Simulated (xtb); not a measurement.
# GFN0-xTB run of CH5NOSeSi (SMILES N[SiH2]C(O)=[Se])

Aim: the vertical singlet–triplet gap of CH5NOSeSi at GFN0-xTB, from 2 runs. 

The calculation is run with xtb 6.7.1.

19 further runs of the same task are left out: 19 set aside as unsound or not needed.

## (1) The system as given

CH5NOSeSi has 10 atoms, charge 0, and is taken as a singlet. SMILES: `N[SiH2]C(O)=[Se]`. The shape comes from GFN2-xTB, which is rough for such elements, and wasn't checked as a minimum. This is one conformer, not always the lowest.

Bond lengths: N1–Si2 1.708 Å, Si2–C3 1.914 Å, C3–O4 1.318 Å, C3–Se5 1.780 Å, N1–H6 1.009 Å, N1–H7 1.005 Å, Si2–H8 1.460 Å, Si2–H9 1.469 Å, O4–H10 0.975 Å. Some angles: N1–Si2–C3 104.3°, Si2–C3–O4 112.5°, Si2–C3–Se5 126.2°, O4–C3–Se5 121.3°, N1–Si2–H8 109.8°, N1–Si2–H9 118.0°, C3–Si2–H8 107.2°, C3–Si2–H9 104.9°, Si2–N1–H6 119.6°, Si2–N1–H7 121.4°.

## (2) Energy and forces at GFN0-xTB

The input, mol.xyz:

```xyz
10

N      0.019330     1.149770     1.391280
Si    -0.834170     0.299600     0.180530
C      0.511950    -0.726970    -0.713260
O      0.006520    -1.727850    -1.406390
Se     2.262260    -0.402000    -0.700240
H      1.002450     1.340880     1.268030
H     -0.423500     1.866060     1.940070
H     -1.759030    -0.646000     0.798950
H     -1.481560     1.079650    -0.883110
H      0.695760    -2.233140    -1.875860
```

Command:

```console
$ xtb mol.xyz --json --grad --gfn 0 --parallel 1 > xtb.out 2> xtb.err
```

Log:

```text
* xtb version 6.7.1
   ID    Z sym.   atoms
    1    7 N      1
    2   14 Si     2
    3    6 C      3
    4    8 O      4
    5   34 Se     5
    6    1 H      6-10

           -------------------------------------------------
          |                Calculation Setup                |
           -------------------------------------------------

          program call               : xtb mol.xyz --json --grad --gfn 0 --parallel 1
          coordinate file            : mol.xyz
          omp threads                :                     1

           -------------------------------------------------
          |                 G F N 0 - x T B                 |
           -------------------------------------------------

      * Hamiltonian:
        H0-scaling (s, p, d)           2.000000    2.486800    2.270000
        zeta-weighting                 1.000000
      * Dispersion:
        s8                             2.850000
        a1                             0.800000
        a2                             4.600000
        s9                             0.000000
      * Repulsion:
        kExp                           1.500000
        rExp                           1.000000
      * Coulomb:
        alpha                          0.000000
        third order                    atomic
        anisotropic                    false
      * Polar bond correction:
        rad-shift                      0.053700
        strength                      -0.012900
        en-exp                         3.484700
        en-scale                       0.509700

          ...................................................
          :                      SETUP                      :
          :.................................................:
          :  # basis functions                  42          :
          :  # atomic orbitals                  40          :
          :  # shells                           22          :
          :  # electrons                        30          :
          :  electronic temp.          300.0000000     K    :
          :  accuracy                    1.0000000          :
          :  -> integral cutoff          0.2500000E+02      :
          :  -> integral neglect         0.1000000E-07      :
          ...................................................
  Checking positiv definite overlap ...  done.

         #    Occupation            Energy/Eh            Energy/eV
      -------------------------------------------------------------
         1        2.0000           -0.7651395             -20.8205
       ...           ...                  ...                  ...
         9        2.0000           -0.4852236             -13.2036
        10        2.0000           -0.4803167             -13.0701
        11        2.0000           -0.4744334             -12.9100
        12        2.0000           -0.4520999             -12.3023
        13        2.0000           -0.4294588             -11.6862
        14        2.0000           -0.4123579             -11.2208
        15        2.0000           -0.3977481             -10.8233 (HOMO)
        16                         -0.3084757              -8.3941 (LUMO)
        17                         -0.2297282              -6.2512
        18                         -0.2090267              -5.6879
        19                         -0.1967748              -5.3545
        20                         -0.1828529              -4.9757
       ...                                ...                  ...
        40                          0.8051225              21.9085
      -------------------------------------------------------------
                  HL-Gap            0.0892724 Eh            2.4292 eV
             Fermi-level            0.0000000 Eh            0.0000 eV

 EHT (total)                   0 d,  0 h,  0 min,  0.002 sec
 EHT setup                      ...        0 min,  0.000 sec (  2.035%)
 Coordination number            ...        0 min,  0.000 sec (  0.762%)
 EEQ model density              ...        0 min,  0.000 sec (  1.103%)
 D4 Dispersion                  ...        0 min,  0.000 sec (  3.669%)
 Integral evaluation            ...        0 min,  0.001 sec ( 26.781%)
 Cholesky factorization         ...        0 min,  0.000 sec (  2.075%)
 Zeroth order Hamiltonian       ...        0 min,  0.000 sec ( 14.351%)
 Gradient calculation           ...        0 min,  0.001 sec ( 45.289%)

         :::::::::::::::::::::::::::::::::::::::::::::::::::::
         ::                     SUMMARY                     ::
         :::::::::::::::::::::::::::::::::::::::::::::::::::::
         :: total energy             -16.147217378452 Eh    ::
         :: gradient norm              0.080814187259 Eh/a0 ::
         :: HOMO-LUMO gap              2.429224570106 eV    ::
         ::.................................................::
         :: H0 energy                -16.107079562595 Eh    ::
         :: repulsion energy           0.142196586693 Eh    ::
         :: electrostat energy        -0.168006372497 Eh    ::
         :: -> Gsolv                   0.000000000000 Eh    ::
         ::    -> Gsasa                0.000000000000 Eh    ::
         ::    -> Gshift               0.000000000000 Eh    ::
         :: dispersion energy         -0.002866614183 Eh    ::
         :: short-range corr.         -0.011461415870 Eh    ::
         :: add. restraining           0.000000000000 Eh    ::
         :: total charge              -0.000000000000 e     ::
         :::::::::::::::::::::::::::::::::::::::::::::::::::::

           -------------------------------------------------
          |                Property Printout                |
           -------------------------------------------------

    * Orbital Energies and Occupations

         #    Occupation            Energy/Eh            Energy/eV
      -------------------------------------------------------------
         1        2.0000           -0.7651395             -20.8205
       ...           ...                  ...                  ...
         3        2.0000           -0.6853523             -18.6494
         4        2.0000           -0.6085062             -16.5583
         5        2.0000           -0.5738277             -15.6146
         6        2.0000           -0.5658992             -15.3989
         7        2.0000           -0.5252464             -14.2927
         8        2.0000           -0.5026224             -13.6771
         9        2.0000           -0.4852236             -13.2036
        10        2.0000           -0.4803167             -13.0701
        11        2.0000           -0.4744334             -12.9100
        12        2.0000           -0.4520999             -12.3023
        13        2.0000           -0.4294588             -11.6862
        14        2.0000           -0.4123579             -11.2208
        15        2.0000           -0.3977481             -10.8233 (HOMO)
        16                         -0.3084757              -8.3941 (LUMO)
        17                         -0.2297282              -6.2512
        18                         -0.2090267              -5.6879
        19                         -0.1967748              -5.3545
        20                         -0.1828529              -4.9757
        21                         -0.1624638              -4.4209
        22                         -0.1554287              -4.2294
        23                         -0.1127033              -3.0668
        24                         -0.0946119              -2.5745
        25                         -0.0891488              -2.4259
        26                         -0.0297368              -0.8092
       ...                                ...                  ...
        40                          0.8051225              21.9085
      -------------------------------------------------------------
                  HL-Gap            0.0892724 Eh            2.4292 eV
             Fermi-level            0.0000000 Eh            0.0000 eV

     #   Z          covCN         q      C6AA      α(0)
     1   7          2.541    -1.314    70.150    12.537
     2  14          3.583     0.694   131.892    21.306
     3   6          2.706     0.175    25.608     8.256
     4   8          1.694    -0.532    23.391     6.543
     5  34          1.051    -0.242   233.304    26.780
     6   1          0.861     0.483     0.355     0.933
     7   1          0.861     0.465     0.378     0.963
     8   1          0.919    -0.021     3.461     2.909
     9   1          0.917    -0.051     4.109     3.171
    10   1          0.804     0.343     0.604     1.221

 Mol. C6AA /au·bohr⁶  :       2562.037175
 Mol. C8AA /au·bohr⁸  :     110904.643780
 Mol. α(0) /au        :         84.618983

Wiberg/Mayer (AO) data.
largest (>0.10) Wiberg bond orders for each atom

 ---------------------------------------------------------------------------
     #   Z sym  total        # sym  WBO       # sym  WBO       # sym  WBO
 ---------------------------------------------------------------------------
     1   7      3.039 --     2      1.098     7      0.955     6      0.950
     2  14      3.890 --     1      1.098     8      0.893     9      0.893
                             3      0.834
     3   6      3.757 --     4      1.514     5      1.383     2      0.834
     4   8      2.752 --     3      1.514    10      0.969     5      0.229
     5  34      1.742 --     3      1.383     4      0.229
     6   1      0.980 --     1      0.950
     7   1      0.972 --     1      0.955
     8   1      0.920 --     2      0.893
     9   1      0.921 --     2      0.893
    10   1      1.001 --     4      0.969
 ---------------------------------------------------------------------------

Topologies differ in total number of bonds
Writing topology from bond orders to xtbtopo.mol

 dipole moment from electron density (au)
     X       Y       Z
  -2.3986  -0.6692  -0.5112  total (Debye):    6.462

           -------------------------------------------------
          | TOTAL ENERGY              -16.147217378452 Eh   |
          | GRADIENT NORM               0.080814187259 Eh/α |
          | HOMO-LUMO GAP               2.429224570106 eV   |
           -------------------------------------------------

------------------------------------------------------------------------
------------------------------------------------------------------------
 total:
 * wall-time:     0 d,  0 h,  0 min,  0.011 sec
 *  cpu-time:     0 d,  0 h,  0 min,  0.011 sec
 * ratio c/w:     1.000 speedup
 SCF:
 * wall-time:     0 d,  0 h,  0 min,  0.003 sec
 *  cpu-time:     0 d,  0 h,  0 min,  0.003 sec
 * ratio c/w:     1.000 speedup
```

Standard error:

```text
normal termination of xtb
```

Wall time 0.026 s (1 thread of Arm Neoverse V1, shared host).

(Continued in part 2 of 2.)
